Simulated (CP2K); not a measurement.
# InF (SMILES [F][In]), step by step

We compute energy and forces (CAM-B3LYP/DZVP-MOLOPT-PBE0-GTH), then energy and gradient, then energy and gradient, then energy and gradient, then energy and forces, then energy and gradient of InF. The setting varied is the mixing alpha. 

The results are computed with CP2K 2026.2.

## (1) The system as given

InF has 2 atoms, charge 0, and is taken as a singlet. As SMILES, `[F][In]`. Geometry: a GFN2-xTB relaxation, a rough one for these elements and not checked as a minimum.

Bond lengths: F1–In2 2.025 Å.

## (2) Energy and forces at CAM-B3LYP/DZVP-MOLOPT-PBE0-GTH (core potential, admm exchange PBEX, admm type ADMM2) (run 1)

molecule.inp reads:

```
&force_eval
   method QS
   &dft
      basis_set_file_name BASIS_MOLOPT_UZH
      basis_set_file_name BASIS_ADMM_UZH
      potential_file_name POTENTIAL_UZH
      # Quickstep
      &qs
         method GPW
         eps_default 1.0E-10
      &end qs
      # plane-wave cutoff in Ry
      &mgrid
         cutoff 400
         rel_cutoff 50
         ngrids 4
      &end mgrid
      &poisson
         periodic NONE
         poisson_solver MULTIPOLE
      &end poisson
      &scf
         scf_guess ATOMIC
         eps_scf 1.0E-06
         max_scf 150
         added_mos 5
         &diagonalization
            algorithm STANDARD
         &end diagonalization
         &mixing
            method DIRECT_P_MIXING
            alpha 0.05
         &end mixing
      &end scf
      &xc
         &xc_functional
            &hyb_gga_xc_cam_b3lyp
            &end hyb_gga_xc_cam_b3lyp
         &end xc_functional
         # exact exchange
         &hf
            fraction 1.0
            &screening
               eps_schwarz 1.0E-09
            &end screening
            &interaction_potential
               potential_type MIX_CL
               scale_coulomb 0.19
               scale_longrange 0.46
               omega 0.33
            &end interaction_potential
            &memory
               max_memory 1050
            &end memory
         &end hf
      &end xc
      &auxiliary_density_matrix_method
         admm_type ADMM2
         exch_correction_func PBEX
      &end auxiliary_density_matrix_method
      &print
         &moments
            periodic F
            reference COM
            max_moment 1
         &end moments
         &mo ON
            energies T
            occupation_numbers T
            ndigits 6
            &each
               qs_scf 0
            &end each
            add_last NUMERIC
         &end mo
         &hirshfeld OFF
         &end hirshfeld
      &end print
   &end dft
   &subsys
      &cell
         abc 7 7 9
         periodic NONE
      &end cell
      &coord
         F      0.000000     0.000000     0.000000
         In     0.000000     0.000000     2.025490
      &end coord
      &topology
         &center_coordinates
         &end center_coordinates
      &end topology
      &kind F
         basis_set ORB DZVP-MOLOPT-PBE0-GTH-q7
         basis_set AUX_FIT admm-dzp-q7
         potential GTH-PBE0-q7
      &end kind
      &kind In
         basis_set ORB DZVP-MOLOPT-PBE0-GTH-q13
         basis_set AUX_FIT admm-dzp-q13
         potential GTH-PBE0-q13
      &end kind
   &end subsys
   # extra output
   &print
      &forces ON
      &end forces
   &end print
&end force_eval
&global
   project molecule
   run_type ENERGY_FORCE
   print_level MEDIUM
&end global
```

Launch:

```
$ OMP_NUM_THREADS=1 cp2k.psmp -i molecule.inp > molecule.out 2>&1
```

Log:

```text
CP2K| version string:                                       CP2K version 2026.2
[...]
 GLOBAL| Method name                                                        CP2K
[...]
 GLOBAL| Run type                                                   ENERGY_FORCE
[...]
 DFT| Spin restricted Kohn-Sham (RKS) calculation                            RKS
 DFT| Multiplicity                                                             1
[...]
 DFT| Charge                                                                   0
[...]
 FUNCTIONAL| HYB_GGA_XC_CAM_B3LYP:
[...]
 QS| Method:                                                                 GPW
[...]
 QS| Density cutoff [a.u.]:                                                200.0
[...]
 QS| Relative density cutoff [a.u.]:                                        25.0
[...]
                             - Atoms:                                          2
[...]
                             - Spherical basis functions:                     38
[...]
 Number of electrons:                                                         20
[...]
     1 P_Mix/Diag. 0.50E-01    2.8     1.30984723       -79.2992536076 -7.93E+01
[...]
  *** SCF run converged in    67 steps ***
[...]
  Overlap energy of the core charge distribution:               0.00000000053359
  Self energy of the core charge distribution:               -155.20824784539764
  Core Hamiltonian energy:                                     46.30196973629950
  Hartree energy:                                              39.71180812390689
  Exchange-correlation energy:                                 -8.86683781259675
  Hartree-Fock Exchange energy:                                -3.27007481827616
  Total energy:                                               -81.33138261553056
[...]
 ENERGY| Total FORCE_EVAL ( QS ) energy [hartree]            -81.331382615530657
[...]
```

It took 2.6 min on 1 thread of Intel Xeon Platinum 8375C at 2.90GHz (Ice Lake), shared host; peak memory 0.62 GiB.

## (3) Energy and gradient at CAM-B3LYP/DZVP-MOLOPT-PBE0-GTH (core potential, admm exchange PBEX, admm type ADMM2) (run 2)

calc.inp reads:

```
&GLOBAL
   PROJECT_NAME calc
   RUN_TYPE ENERGY_FORCE
   PRINT_LEVEL MEDIUM
&END

&FORCE_EVAL
   METHOD QUICKSTEP
   &DFT
      BASIS_SET_FILE_NAME BASIS_MOLOPT_UZH
      BASIS_SET_FILE_NAME BASIS_ADMM_UZH
      POTENTIAL_FILE_NAME POTENTIAL_UZH
      &QS
         METHOD GPW
         EPS_DEFAULT 1.0E-10
      &END
      &MGRID
         CUTOFF 400
         REL_CUTOFF 50
         NGRIDS 4
      &END
      &POISSON
         PERIODIC NONE
         POISSON_SOLVER MULTIPOLE
      &END
      &SCF
         SCF_GUESS ATOMIC
         EPS_SCF 1.0E-06
         MAX_SCF 150
         ADDED_MOS 5
         &DIAGONALIZATION
            ALGORITHM STANDARD
         &END
         &MIXING
            METHOD DIRECT_P_MIXING
            ALPHA 0.1
         &END
      &END
      &XC
         &XC_FUNCTIONAL
            &HYB_GGA_XC_CAM_B3LYP
            &END
         &END
         &HF
            FRACTION 1.0
            &SCREENING
               EPS_SCHWARZ 1.0E-09
            &END
            &INTERACTION_POTENTIAL
               POTENTIAL_TYPE MIX_CL
               SCALE_COULOMB 0.19
               SCALE_LONGRANGE 0.46
               OMEGA 0.33
            &END
            &MEMORY
               MAX_MEMORY 1050
            &END
         &END
      &END
      &AUXILIARY_DENSITY_MATRIX_METHOD
         ADMM_TYPE ADMM2
         EXCH_CORRECTION_FUNC PBEX
      &END
      &PRINT
         &MOMENTS
            PERIODIC F
            REFERENCE COM
            MAX_MOMENT 1
         &END
         &MO ON
            ENERGIES T
            OCCUPATION_NUMBERS T
            NDIGITS 6
            &EACH
               QS_SCF 0
            &END
            ADD_LAST NUMERIC
         &END
         &HIRSHFELD OFF
         &END
      &END
   &END
   &SUBSYS
      &CELL
         ABC 7 7 9
         PERIODIC NONE
      &END
      &COORD
         F      0.000000     0.000000     0.000000
         In     0.000000     0.000000     2.025490
      &END
      &TOPOLOGY
         &CENTER_COORDINATES
         &END
      &END
      &KIND F
         BASIS_SET ORB DZVP-MOLOPT-PBE0-GTH-q7
         BASIS_SET AUX_FIT admm-dzp-q7
         POTENTIAL GTH-PBE0-q7
      &END
      &KIND In
         BASIS_SET ORB DZVP-MOLOPT-PBE0-GTH-q13
         BASIS_SET AUX_FIT admm-dzp-q13
         POTENTIAL GTH-PBE0-q13
      &END
   &END
   &PRINT
      &FORCES ON
      &END
   &END
&END
```

Launch:

```
$ OMP_NUM_THREADS=1 cp2k.psmp calc.inp > calc.out
```

Log:

```text
CP2K| version string:                                       CP2K version 2026.2
[...]
 GLOBAL| Method name                                                        CP2K
[...]
 GLOBAL| Run type                                                   ENERGY_FORCE
[...]
 DFT| Spin restricted Kohn-Sham (RKS) calculation                            RKS
 DFT| Multiplicity                                                             1
[...]
 DFT| Charge                                                                   0
[...]
 FUNCTIONAL| HYB_GGA_XC_CAM_B3LYP:
[...]
 QS| Method:                                                                 GPW
[...]
 QS| Density cutoff [a.u.]:                                                200.0
[...]
 QS| Relative density cutoff [a.u.]:                                        25.0
[...]
                             - Atoms:                                          2
[...]
                             - Spherical basis functions:                     38
[...]
 Number of electrons:                                                         20
[...]
     1 P_Mix/Diag. 0.10E+00    2.8     1.30984723       -79.2992536076 -7.93E+01
[...]
  *** SCF run converged in    38 steps ***
[...]
  Overlap energy of the core charge distribution:               0.00000000053359
  Self energy of the core charge distribution:               -155.20824784539764
  Core Hamiltonian energy:                                     46.30197081776755
  Hartree energy:                                              39.71180723297272
  Exchange-correlation energy:                                 -8.86683797270974
  Hartree-Fock Exchange energy:                                -3.27007484869708
  Total energy:                                               -81.33138261553060
[...]
 ENERGY| Total FORCE_EVAL ( QS ) energy [hartree]            -81.331382615530799
[...]
```

It took 91 s on 1 thread of Intel Xeon Platinum 8375C at 2.90GHz (Ice Lake), shared host; peak memory 0.62 GiB.

Run 3 isn't shown in full; the table further down has it.

## (4) Energy and gradient at CAM-B3LYP/DZVP-MOLOPT-PBE0-GTH (core potential, admm exchange PBEX, admm type ADMM2) (run 4)

run.inp reads:

```
&FORCE_EVAL
  METHOD Quickstep
  &DFT
    BASIS_SET_FILE_NAME BASIS_MOLOPT_UZH
    BASIS_SET_FILE_NAME BASIS_ADMM_UZH
    POTENTIAL_FILE_NAME POTENTIAL_UZH
    &QS
      METHOD GPW
      EPS_DEFAULT 1.0E-10
    &END QS
    &MGRID
      CUTOFF 400
      REL_CUTOFF 50
      NGRIDS 4
    &END MGRID
    &POISSON
      PERIODIC NONE
      POISSON_SOLVER MULTIPOLE
    &END POISSON
    &SCF
      SCF_GUESS ATOMIC
      EPS_SCF 1.0E-06
      MAX_SCF 150
      ADDED_MOS 5
      &DIAGONALIZATION
        ALGORITHM STANDARD
      &END DIAGONALIZATION
      &MIXING
        METHOD DIRECT_P_MIXING
        ALPHA 0.4
      &END MIXING
    &END SCF
    &XC
      &XC_FUNCTIONAL
        &HYB_GGA_XC_CAM_B3LYP
        &END HYB_GGA_XC_CAM_B3LYP
      &END XC_FUNCTIONAL
      &HF
        FRACTION 1.0
        &SCREENING
          EPS_SCHWARZ 1.0E-09
        &END SCREENING
        &INTERACTION_POTENTIAL
          POTENTIAL_TYPE MIX_CL
          SCALE_COULOMB 0.19
          SCALE_LONGRANGE 0.46
          OMEGA 0.33
        &END INTERACTION_POTENTIAL
        &MEMORY
          MAX_MEMORY 1050
        &END MEMORY
      &END HF
    &END XC
    &AUXILIARY_DENSITY_MATRIX_METHOD
      ADMM_TYPE ADMM2
      EXCH_CORRECTION_FUNC PBEX
    &END AUXILIARY_DENSITY_MATRIX_METHOD
    &PRINT
      &MOMENTS
        PERIODIC F
        REFERENCE COM
        MAX_MOMENT 1
      &END MOMENTS
      &MO ON
        ENERGIES T
        OCCUPATION_NUMBERS T
        NDIGITS 6
        &EACH
          QS_SCF 0
        &END EACH
        ADD_LAST NUMERIC
      &END MO
      &HIRSHFELD OFF
      &END HIRSHFELD
    &END PRINT
  &END DFT
  &SUBSYS
    &CELL
      ABC 7 7 9
      PERIODIC NONE
    &END CELL
    &COORD
      F      0.000000     0.000000     0.000000
      In     0.000000     0.000000     2.025490
    &END COORD
    &TOPOLOGY
      &CENTER_COORDINATES
      &END CENTER_COORDINATES
    &END TOPOLOGY
    &KIND F
      BASIS_SET ORB DZVP-MOLOPT-PBE0-GTH-q7
      BASIS_SET AUX_FIT admm-dzp-q7
      POTENTIAL GTH-PBE0-q7
    &END KIND
    &KIND In
      BASIS_SET ORB DZVP-MOLOPT-PBE0-GTH-q13
      BASIS_SET AUX_FIT admm-dzp-q13
      POTENTIAL GTH-PBE0-q13
    &END KIND
  &END SUBSYS
  &PRINT
    &FORCES ON
    &END FORCES
  &END PRINT
&END FORCE_EVAL
&GLOBAL
  PROJECT_NAME run
  RUN_TYPE ENERGY_FORCE
  PRINT_LEVEL MEDIUM
&END GLOBAL
```

Launch:

```
$ OMP_NUM_THREADS=1 cp2k.psmp -i run.inp -o run.out
```

Log:

```text
CP2K| version string:                                       CP2K version 2026.2
[...]
 GLOBAL| Method name                                                        CP2K
[...]
 GLOBAL| Run type                                                   ENERGY_FORCE
[...]
 DFT| Spin restricted Kohn-Sham (RKS) calculation                            RKS
 DFT| Multiplicity                                                             1
[...]
 DFT| Charge                                                                   0
[...]
 FUNCTIONAL| HYB_GGA_XC_CAM_B3LYP:
[...]
 QS| Method:                                                                 GPW
[...]
 QS| Density cutoff [a.u.]:                                                200.0
[...]
 QS| Relative density cutoff [a.u.]:                                        25.0
[...]
                             - Atoms:                                          2
[...]
                             - Spherical basis functions:                     38
[...]
 Number of electrons:                                                         20
[...]
     1 P_Mix/Diag. 0.40E+00    2.8     1.30984723       -79.2992536076 -7.93E+01
[...]
  *** SCF run converged in    17 steps ***
[...]
  Overlap energy of the core charge distribution:               0.00000000053359
  Self energy of the core charge distribution:               -155.20824784539764
  Core Hamiltonian energy:                                     46.30197063449190
  Hartree energy:                                              39.71180738374628
  Exchange-correlation energy:                                 -8.86683794628989
  Hartree-Fock Exchange energy:                                -3.27007484261514
  Total energy:                                               -81.33138261553088
[...]
 ENERGY| Total FORCE_EVAL ( QS ) energy [hartree]            -81.331382615530828
[...]
```

Run time: 43 s. Hardware: 1 thread of Intel Xeon Platinum 8375C at 2.90GHz (Ice Lake), shared host; peak memory 0.62 GiB.

Run 5 isn't shown in full; the table further down has it.

## (5) Energy and gradient at CAM-B3LYP/DZVP-MOLOPT-PBE0-GTH (core potential, admm exchange PBEX, admm type ADMM2) (run 6)

calc.inp reads:

```
&GLOBAL
    PROJECT calc
    RUN_TYPE ENERGY_FORCE
    PRINT_LEVEL MEDIUM
&END
&FORCE_EVAL
    METHOD Quickstep
    &DFT
        BASIS_SET_FILE_NAME BASIS_MOLOPT_UZH
        BASIS_SET_FILE_NAME BASIS_ADMM_UZH
        POTENTIAL_FILE_NAME POTENTIAL_UZH
        ! Quickstep
        &QS
            METHOD GPW
            EPS_DEFAULT 1.0E-10
        &END
        &MGRID
            CUTOFF 400
            REL_CUTOFF 50
            NGRIDS 4
        &END
        &POISSON
            PERIODIC NONE
            POISSON_SOLVER MULTIPOLE
        &END
        ! SCF settings
        &SCF
            SCF_GUESS ATOMIC
            EPS_SCF 1.0E-06
            MAX_SCF 150
            ADDED_MOS 5
            &DIAGONALIZATION
                ALGORITHM STANDARD
            &END
            &MIXING
                METHOD DIRECT_P_MIXING
                ALPHA 1
            &END
        &END
        &XC
            &XC_FUNCTIONAL
                &HYB_GGA_XC_CAM_B3LYP
                &END
            &END
            ! exact exchange
            &HF
                FRACTION 1.0
                &SCREENING
                    EPS_SCHWARZ 1.0E-09
                &END
                &INTERACTION_POTENTIAL
                    POTENTIAL_TYPE MIX_CL
                    SCALE_COULOMB 0.19
                    SCALE_LONGRANGE 0.46
                    OMEGA 0.33
                &END
                &MEMORY
                    MAX_MEMORY 1050
                &END
            &END
        &END
        &AUXILIARY_DENSITY_MATRIX_METHOD
            ADMM_TYPE ADMM2
            EXCH_CORRECTION_FUNC PBEX
        &END
        &PRINT
            &MOMENTS
                PERIODIC F
                REFERENCE COM
                MAX_MOMENT 1
            &END
            &MO ON
                ENERGIES T
                OCCUPATION_NUMBERS T
                NDIGITS 6
                &EACH
                    QS_SCF 0
                &END
                ADD_LAST NUMERIC
            &END
            &HIRSHFELD OFF
            &END
        &END
    &END
    ! structure
    &SUBSYS
        &CELL
            ABC 7 7 9
            PERIODIC NONE
        &END
        &COORD
            F      0.000000     0.000000     0.000000
            In     0.000000     0.000000     2.025490
        &END
        &TOPOLOGY
            &CENTER_COORDINATES
            &END
        &END
        &KIND F
            BASIS_SET ORB DZVP-MOLOPT-PBE0-GTH-q7
            BASIS_SET AUX_FIT admm-dzp-q7
            POTENTIAL GTH-PBE0-q7
        &END
        &KIND In
            BASIS_SET ORB DZVP-MOLOPT-PBE0-GTH-q13
            BASIS_SET AUX_FIT admm-dzp-q13
            POTENTIAL GTH-PBE0-q13
        &END
    &END
    &PRINT
        &FORCES ON
        &END
    &END
&END
```

Launch:

```
$ OMP_NUM_THREADS=1 cp2k.psmp calc.inp > calc.out
```

Log:

```text
CP2K| version string:                                       CP2K version 2026.2
 CP2K| Input file name                                                  calc.inp

[... 11 lines left out ...]
 GLOBAL| CPU model name            Intel(R) Xeon(R) Platinum 8375C CPU @ 2.90GHz
[... 243 lines left out ...]
  Core Hamiltonian energy:                                     35.99429789896312
[... 2 lines left out ...]
  Hartree-Fock Exchange energy:                                -2.87265597340633
[... 7 lines left out ...]
 *  \___/     SCF run NOT converged. To continue the calculation regardless,   *
 *    |             please set the keyword IGNORE_CONVERGENCE_FAILURE.         *
[... 5 lines left out ...]
 ===== Routine Calling Stack =====

            4 scf_env_do_scf
            3 qs_energies
            2 qs_forces
            1 CP2K
```

Wall time 5.3 min (1 thread of Intel Xeon Platinum 8375C at 2.90GHz (Ice Lake), shared host); peak memory 0.59 GiB.

No converged result was reached.

## (6) All runs side by side

| run | mixing alpha | energy (Eh) | dipole moment (D) | HOMO energy (eV) | LUMO energy (eV) | wall time |
| --- | --- | --- | --- | --- | --- | --- |
| 1 | 0.05 | -81.331383 | 3.63 | -8.39 | -0.66 | 2.6 min |
| 2 | 0.1 | -81.331383 | 3.63 | -8.39 | -0.66 | 91 s |
| 3 | 0.2 | -81.331383 | 3.63 | -8.39 | -0.66 | 57 s |
| 4 | 0.4 | -81.331383 | 3.63 | -8.39 | -0.66 | 43 s |
| 5 | 0.7 | -81.331383 | 3.63 | -8.39 | -0.66 | 52 s |
| 6 | 1 | not converged | – | – | – | 5.3 min |

## (7) What came out

```
                                                       quantity         value
            run 5, CAM-B3LYP/DZVP-MOLOPT-PBE0-GTH: total energy  -81.33138 Eh
           run 5, CAM-B3LYP/DZVP-MOLOPT-PBE0-GTH: dipole moment        3.63 D
             run 5, CAM-B3LYP/DZVP-MOLOPT-PBE0-GTH: HOMO energy      -8.39 eV
             run 5, CAM-B3LYP/DZVP-MOLOPT-PBE0-GTH: LUMO energy      -0.66 eV
           run 5, CAM-B3LYP/DZVP-MOLOPT-PBE0-GTH: HOMO–LUMO gap       7.74 eV
run 5, CAM-B3LYP/DZVP-MOLOPT-PBE0-GTH: largest force on an atom    0.322 eV/Å
```

What this shows: Of the runs within 0.1 mEh of the first, run 4 is fastest: 43 s against 2.6 min. All runs together took 12 min, the longest 5.3 min. 1 of the 6 runs did not end normally.
